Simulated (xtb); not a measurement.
# GFN1-xTB (GBSA dmso, surface grid normal) run of C4H9NSi (SMILES [H]/N=C/C1CC[SiH2]1)

Aim: a geometry optimisation of C4H9NSi. 

Program for the calculation: xtb 6.7.1.

## (1) The molecule

The species is C4H9NSi (15 atoms), meant as a singlet with charge 0. As SMILES, `[H]/N=C/C1CC[SiH2]1`. The shape was relaxed beforehand at GFN1-xTB. This is one conformer, not always the lowest. The run starts from this shape.

Bond lengths: N1–C2 1.265 Å, C2–C3 1.487 Å, C3–C4 1.569 Å, C4–C5 1.570 Å, C3–Si6 1.935 Å, C5–Si6 1.908 Å, N1–H7 1.023 Å, C2–H8 1.100 Å, C3–H9 1.101 Å, C4–H10 1.091 Å, C4–H11 1.093 Å, C5–H12 1.094 Å, C5–H13 1.097 Å, Si6–H14 1.453 Å, Si6–H15 1.452 Å. Some angles: N1–C2–C3 121.1°, C2–C3–C4 115.1°, C2–C3–Si6 124.2°, C4–C3–Si6 86.9°, C3–C4–C5 102.7°, C4–C5–Si6 87.9°, C3–Si6–C5 79.3°, N1–C2–H8 123.1°, C3–C2–H8 115.9°, C2–N1–H7 113.1°.

## (2) A geometry optimisation at GFN1-xTB (GBSA dmso, surface grid normal)

input.inp

```
$gbsa
   gbsagrid=normal
$end
```

start.xyz

```xyz
15

N      0.357072    -2.836713    -0.457728
C     -0.215295    -1.712037    -0.549794
C      0.430026    -0.477744    -0.028626
C      0.151408     0.822927    -0.861531
C     -0.002412     1.919298     0.251170
Si    -0.192387     0.505237     1.517830
H     -0.203117    -3.603585    -0.837199
H     -1.213913    -1.581289    -0.992967
H      1.514927    -0.660878     0.012877
H      0.962843     1.043997    -1.556788
H     -0.774649     0.722505    -1.433639
H     -0.804819     2.625754     0.018886
H      0.914067     2.519282     0.309325
H     -1.564230     0.217101     1.901491
H      0.640481     0.496134     2.706693
```

Run with:

```bash
$ xtb start.xyz --input input.inp --opt --gbsa dmso --gfn 1 > out.txt 2> xtb.err
```

The program printed:

```text
* xtb version 6.7.1
[...]
      * Solvation model:               GBSA
        Solvent                        dmso
[...]
        Solvent mass                       7.8130E+01 g/mol
[...]
          :  # basis functions                  48          :
[...]
          :  # electrons                        34          :
[...]
          :  Hamiltonian                  GFN1-xTB          :
[...]
          :  net charge                          0          :
          :  unpaired electrons                  0          :
[...]
   *** convergence criteria satisfied after 10 iterations ***
[...]
   *** GEOMETRY OPTIMIZATION CONVERGED AFTER 5 ITERATIONS ***
[...]
   *** convergence criteria satisfied after 3 iterations ***
[...]
         ::                     SUMMARY                     ::
         :::::::::::::::::::::::::::::::::::::::::::::::::::::
         :: total energy             -18.314735637216 Eh    ::
         :: total w/o Gsasa/hb       -18.311513363717 Eh    ::
         :: gradient norm              0.000762255721 Eh/a0 ::
         :: HOMO-LUMO gap              4.315949739508 eV    ::
         ::.................................................::
         :: SCC energy               -18.537075295040 Eh    ::
         :: -> electrostatic           0.029345780553 Eh    ::
         :: -> Gsolv                  -0.011890832474 Eh    ::
         ::    -> Gelec               -0.008668558975 Eh    ::
         ::    -> Gsasa               -0.006155663673 Eh    ::
         ::    -> Ghb                 -0.001286797088 Eh    ::
         ::    -> Gshift               0.004220187262 Eh    ::
         :: repulsion energy           0.228280250465 Eh    ::
         :: dispersion energy         -0.005940592641 Eh    ::
         :: halogen bond corr.         0.000000000000 Eh    ::
[...]
        17        2.0000           -0.4179085             -11.3719 (HOMO)
        18                         -0.2593003              -7.0559 (LUMO)
[...]
          | TOTAL ENERGY              -18.314735637216 Eh   |
          | GRADIENT NORM               0.000762255721 Eh/α |
          | HOMO-LUMO GAP               4.315949739508 eV   |
           -------------------------------------------------
[...]
```

Standard error:

```text
normal termination of xtb
```

Run time: 0.09 s. Hardware: 1 thread of Intel Xeon 6975P-C (Granite Rapids), shared host.

Step by step:

| step | energy from the first frame kept (eV) |
| --- | --- |
| 0 | 0.0000 |
| 1 | -0.0023 |
| 2 | -0.0032 |
| 3 | -0.0034 |
| 4 | -0.0034 |

After the run. Bond lengths: N1–C2 1.270 Å, C2–C3 1.481 Å, C3–C4 1.569 Å, C4–C5 1.571 Å, C3–Si6 1.945 Å, C5–Si6 1.902 Å, N1–H7 1.019 Å, C2–H8 1.098 Å, C3–H9 1.101 Å, C4–H10 1.091 Å, C4–H11 1.092 Å, C5–H12 1.094 Å, C5–H13 1.097 Å, Si6–H14 1.453 Å, Si6–H15 1.452 Å. Some angles: N1–C2–C3 121.9°, C2–C3–C4 115.2°, C2–C3–Si6 123.9°, C4–C3–Si6 86.5°, C3–C4–C5 102.9°, C4–C5–Si6 87.9°, C3–Si6–C5 79.3°, N1–C2–H8 122.3°, C3–C2–H8 115.8°, C2–N1–H7 112.1°.

## (3) Outcome

Level: GFN1-xTB (GBSA dmso, surface grid normal).

| quantity | value |
| --- | --- |
| total energy at the end | -18.31474 Eh |
| dipole moment | 3.22 D |
| HOMO energy | -11.37 eV |
| LUMO energy | -7.06 eV |
| HOMO–LUMO gap | 4.32 eV |
| dispersion energy | -15.60 kJ/mol |
| solvent term in the energy | -31.2 kJ/mol |

In words: At the final geometry: Bond lengths: N1–C2 1.270 Å, C2–C3 1.481 Å, C3–C4 1.569 Å, C4–C5 1.571 Å, C3–Si6 1.945 Å, C5–Si6 1.902 Å, N1–H7 1.019 Å, C2–H8 1.098 Å, C3–H9 1.101 Å, C4–H10 1.091 Å, C4–H11 1.092 Å, C5–H12 1.094 Å, C5–H13 1.097 Å, Si6–H14 1.453 Å, Si6–H15 1.452 Å. Some angles: N1–C2–C3 121.9°, C2–C3–C4 115.2°, C2–C3–Si6 123.9°, C4–C3–Si6 86.5°, C3–C4–C5 102.9°, C4–C5–Si6 87.9°, C3–Si6–C5 79.3°, N1–C2–H8 122.3°, C3–C2–H8 115.8°, C2–N1–H7 112.1°. The optimisation took 5 steps and changed the energy by -0.003 eV. Mulliken charges run from -0.51 on N1 to +0.29 on Si6.
